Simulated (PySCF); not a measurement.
# C₂H₂BCl₂N: NMR shifts at several levels of theory, part 2 of 2

PySCF 2.14.0. Atoms count from 0.

## Step 10: NMR shieldings: LC-wPBE/pcSseg-2

The job: settings as JSON, then the geometry in Å.

```
{"job": {"kind": "nmr", "xc": "LC-wPBE", "basis": "pcSseg-2", "pop": false}, "charge": 0, "multiplicity": 1}
N     -0.425302     2.242706     0.077036
C      0.107050     1.357143    -0.443097
C      0.776426     0.246167    -1.092968
B      2.162807    -0.197536    -0.479038
Cl     2.993330    -1.536220    -1.234059
Cl     2.870045     0.586741     0.898537
H      0.112863    -0.637347    -1.093536
H      0.937923     0.481476    -2.160054
```

Method: GIAO LC-wPBE/pcSseg-2 NMR shielding, non-relativistic, gas phase.

Log:

```text
coarse grid: 8808 points
cycle   1  E = -1077.0668534170  dE =  9.566e-01  |g| = 6.740e-01  |ddm| = 2.108e+00
cycle   2  E = -1077.0077119418  dE =  5.914e-02  |g| = 9.526e-01  |ddm| = 1.083e+00
cycle   3  E = -1077.1957227009  dE = -1.880e-01  |g| = 8.301e-02  |ddm| = 6.210e-01
cycle   4  E = -1077.1971703675  dE = -1.448e-03  |g| = 5.298e-02  |ddm| = 1.112e-01
cycle   5  E = -1077.1977991928  dE = -6.288e-04  |g| = 6.665e-03  |ddm| = 4.090e-02
cycle   6  E = -1077.1978208826  dE = -2.169e-05  |g| = 1.593e-03  |ddm| = 1.731e-02
cycle   7  E = -1077.1978220376  dE = -1.155e-06  |g| = 5.717e-04  |ddm| = 4.936e-03
final grid: 78856 points
cycle   8  E = -1077.2261131846  dE = -1.166e-04  |g| = 5.951e-03  |ddm| = 4.044e-02
cycle   9  E = -1077.2261160626  dE = -2.878e-06  |g| = 2.576e-03  |ddm| = 4.729e-03
cycle  10  E = -1077.2261165796  dE = -5.169e-07  |g| = 9.124e-04  |ddm| = 2.218e-03
cycle  11  E = -1077.2261167139  dE = -1.344e-07  |g| = 3.397e-04  |ddm| = 6.435e-04
cycle  12  E = -1077.2261167373  dE = -2.339e-08  |g| = 1.328e-04  |ddm| = 2.509e-04
cycle  13  E = -1077.2261167419  dE = -4.572e-09  |g| = 2.221e-05  |ddm| = 1.242e-04
cycle  14  E = -1077.2261167422  dE = -3.361e-10  |g| = 9.517e-06  |ddm| = 4.430e-05
converged SCF energy = -1077.2261167422

GIAO shielding tensors (ppm)
atom      isotropic    diamagn.    paramagn.     s11        s22        s33       span
  0 N      -41.958     334.124    -376.083   -215.856   -213.102    303.083    518.940
  1 C       59.489     263.711    -204.222    -60.725    -53.181    292.373    353.097
  2 C      169.761     243.661     -73.900    157.714    159.779    191.790     34.076
  3 B       32.638     193.156    -160.518     -7.050     18.184     86.781     93.831
  4 Cl     692.982    1146.060    -453.077    393.212    788.232    897.503    504.291
  5 Cl     664.545    1147.354    -482.809    350.193    735.061    908.383    558.190
  6 H       28.964      30.801      -1.837     23.581     29.539     33.772     10.191
  7 H       28.966      27.149       1.817     23.584     29.523     33.790     10.206
```

It took 46 s on 1 thread of Arm Neoverse V1, shared host; peak memory 0.99 GiB.

In short: δ C1 128.8, C2 18.5, N0 306.0, B3 66.3, H6 2.35 ppm (means over like atoms).

## Step 11: NMR shieldings: PBE0/STO-3G

Settings changed since step 10:

```diff
@@ -1,2 +1,2 @@
-{"job": {"kind": "nmr", "xc": "LC-wPBE", "basis": "pcSseg-2", "pop": false}, "charge": 0, "multiplicity": 1}
+{"job": {"kind": "nmr", "xc": "PBE0", "basis": "STO-3G", "pop": true}, "charge": 0, "multiplicity": 1}
 N     -0.425302     2.242706     0.077036
```

Level: GIAO PBE0/STO-3G NMR shielding, non-relativistic, gas phase.

Log:

```text
coarse grid: 8808 points
cycle   1  E = -1064.9532291466  dE =  3.581e-01  |g| = 6.434e-01  |ddm| = 4.024e+00
cycle   2  E = -1064.5689626754  dE =  3.843e-01  |g| = 1.345e+00  |ddm| = 2.324e+00
cycle   3  E = -1065.0921000816  dE = -5.231e-01  |g| = 1.271e-01  |ddm| = 1.510e+00
cycle   4  E = -1065.0968840365  dE = -4.784e-03  |g| = 2.820e-02  |ddm| = 1.947e-01
cycle   5  E = -1065.0971229713  dE = -2.389e-04  |g| = 5.330e-03  |ddm| = 4.143e-02
cycle   6  E = -1065.0971317251  dE = -8.754e-06  |g| = 1.160e-03  |ddm| = 8.484e-03
final grid: 78856 points
cycle   7  E = -1065.0513162930  dE = -3.977e-06  |g| = 1.867e-03  |ddm| = 9.937e-03
cycle   8  E = -1065.0513162085  dE =  8.452e-08  |g| = 1.979e-03  |ddm| = 6.042e-03
cycle   9  E = -1065.0513176162  dE = -1.408e-06  |g| = 2.833e-04  |ddm| = 3.160e-03
cycle  10  E = -1065.0513176334  dE = -1.718e-08  |g| = 1.505e-04  |ddm| = 4.037e-04
cycle  11  E = -1065.0513176390  dE = -5.529e-09  |g| = 1.987e-05  |ddm| = 1.496e-04
cycle  12  E = -1065.0513176391  dE = -1.264e-10  |g| = 5.739e-06  |ddm| = 3.345e-05
converged SCF energy = -1065.0513176391

GIAO shielding tensors (ppm)
atom      isotropic    diamagn.    paramagn.     s11        s22        s33       span
  0 N       68.020     320.476    -252.456    -54.386    -54.111    312.558    366.944
  1 C      143.731     265.902    -122.172     67.841     72.991    290.359    222.518
  2 C      213.710     243.740     -30.029    204.685    209.730    226.716     22.031
  3 B       68.030     197.801    -129.771     37.584     53.191    113.316     75.732
  4 Cl     914.613    1126.527    -211.914    742.298    828.173   1173.367    431.069
  5 Cl     904.345    1127.379    -223.033    723.878    814.843   1174.315    450.437
  6 H       30.043      30.407      -0.364     23.912     29.577     36.640     12.728
  7 H       30.043      27.714       2.329     23.915     29.559     36.655     12.740
```

Wall time 2.7 s (1 thread of Arm Neoverse V1, shared host); peak memory 0.33 GiB.

In short: δ C1 91.0, C2 21.0, N0 226.7, B3 60.7, H6 2.56 ppm (means over like atoms).

## Step 12: Nuclear shieldings: PBE0/6-31G

Settings changed since step 11:

```diff
@@ -1,2 +1,2 @@
-{"job": {"kind": "nmr", "xc": "PBE0", "basis": "STO-3G", "pop": true}, "charge": 0, "multiplicity": 1}
+{"job": {"kind": "nmr", "xc": "PBE0", "basis": "6-31G", "pop": true}, "charge": 0, "multiplicity": 1}
 N     -0.425302     2.242706     0.077036
```

Level: GIAO PBE0/6-31G NMR shielding, non-relativistic, gas phase.

Log:

```text
coarse grid: 8808 points
cycle   1  E = -1076.8461215373  dE =  8.785e-01  |g| = 5.164e-01  |ddm| = 3.213e+00
cycle   2  E = -1076.6148834051  dE =  2.312e-01  |g| = 1.128e+00  |ddm| = 1.970e+00
cycle   3  E = -1076.9215595320  dE = -3.067e-01  |g| = 1.309e-01  |ddm| = 1.215e+00
cycle   4  E = -1076.9258250363  dE = -4.266e-03  |g| = 3.691e-02  |ddm| = 1.884e-01
cycle   5  E = -1076.9261323957  dE = -3.074e-04  |g| = 9.678e-03  |ddm| = 4.864e-02
cycle   6  E = -1076.9261592159  dE = -2.682e-05  |g| = 1.746e-03  |ddm| = 1.614e-02
cycle   7  E = -1076.9261599885  dE = -7.726e-07  |g| = 4.063e-04  |ddm| = 2.375e-03
final grid: 78856 points
cycle   8  E = -1076.8733767340  dE = -1.142e-05  |g| = 4.060e-03  |ddm| = 1.546e-02
cycle   9  E = -1076.8733767069  dE =  2.708e-08  |g| = 4.171e-03  |ddm| = 1.109e-02
cycle  10  E = -1076.8733812858  dE = -4.579e-06  |g| = 1.095e-03  |ddm| = 6.149e-03
cycle  11  E = -1076.8733815343  dE = -2.485e-07  |g| = 3.715e-04  |ddm| = 1.209e-03
cycle  12  E = -1076.8733815649  dE = -3.054e-08  |g| = 3.790e-05  |ddm| = 3.195e-04
cycle  13  E = -1076.8733815652  dE = -3.863e-10  |g| = 1.739e-05  |ddm| = 8.902e-05
converged SCF energy = -1076.8733815652

GIAO shielding tensors (ppm)
atom      isotropic    diamagn.    paramagn.     s11        s22        s33       span
  0 N       -8.862     335.135    -343.998   -166.308   -165.814    305.535    471.843
  1 C       87.091     262.317    -175.226    -18.190    -12.551    292.013    310.203
  2 C      179.505     250.888     -71.383    167.943    169.385    201.188     33.245
  3 B       50.832     198.274    -147.441     17.578     38.379     96.541     78.962
  4 Cl     683.756    1144.480    -460.725    378.826    743.338    929.105    550.279
  5 Cl     651.251    1145.212    -493.961    325.434    687.580    940.739    615.306
  6 H       30.218      29.673       0.545     24.770     30.807     35.076     10.306
  7 H       30.219      28.324       1.894     24.776     30.790     35.090     10.314
```

Wall time 5.5 s (1 thread of Arm Neoverse V1, shared host); peak memory 0.41 GiB.

Key values: δ C1 112.4, C2 20.0, N0 269.6, B3 62.3, H6 2.39 ppm (means over like atoms).

## Step 13: Comparing the runs: NMR shifts

Shifts (ppm), means over like atoms, with basis size and wall time:

```csv
run,C1,C2,H6,N0,B3,Cl4,functions,time
PBE0/pcSseg-2,122.6,18.9,2.50,304.9,63.8,287,258,27 s
mPW1PW91/pcSseg-2,122.5,18.9,2.50,304.8,63.8,284,258,28 s
WP04/pcSseg-2,118.1,18.9,2.48,292.7,66.8,243,258,27 s
B97-2/pcSseg-2,119.9,18.3,2.50,296.4,61.6,270,258,28 s
BHandHLYP/pcSseg-2,124.4,17.0,2.41,307.3,65.6,248,258,28 s
CAM-B3LYP/pcSseg-2,124.5,18.0,2.42,306.4,67.2,277,258,39 s
wB97X-D/pcSseg-2,123.9,18.4,2.41,303.8,63.3,266,258,39 s
LC-wPBE/pcSseg-2,128.8,18.5,2.35,306.0,66.3,266,258,46 s
PBE0/STO-3G,91.0,21.0,2.56,226.7,60.7,116,40,2.7 s
PBE0/6-31G,112.4,20.0,2.39,269.6,62.3,264,66,5.5 s
```

## Step 14: What came out

What follows sums up all 2 parts.

| quantity | value |
| --- | --- |
| point group | Cs |
| rotational constants (main isotopes) | 3.67, 1.43, 1.03 GHz |
| ¹³C shifts against TMS (PBE0/pcSseg-2) | 122.6, 18.9 ppm |
| ¹H shifts against TMS (PBE0/pcSseg-2, means over atoms taken as alike) | 2.50 ppm |
| ¹⁵N shifts against NH3 (PBE0/pcSseg-2) | 304.9 ppm |
| ¹¹B shifts against BF3·OEt2 (PBE0/pcSseg-2) | 63.8 ppm |
| ³⁵Cl shifts against HCl (PBE0/pcSseg-2, means over atoms taken as alike) | 287 ppm |
| range of the shift of Cl4 | 116 to 287 ppm |
| property runs in this session | 10, of which 0 failed and 1 gave unsound results |

Single values in the summary come from the first run of each kind that ended normally (PBE0/pcSseg-2), which need not be the best level. Over 17 steps the energy fell by 0.284 eV; of the close pairs, C2–B3 changed most, 1.657 to 1.580 Å. No frequency check was run at this level, so the end point may be a saddle. C1 (nitrile carbon) lies farthest downfield among carbon, at 122.6 ppm; typical of a nitrile. In ppm, Cl4 (with its like atoms) moves most: its shift spreads over 171 ppm, from 116 (PBE0/STO-3G) to 287 (PBE0/pcSseg-2). A minimal basis is unusable for shieldings, so that end is no result.
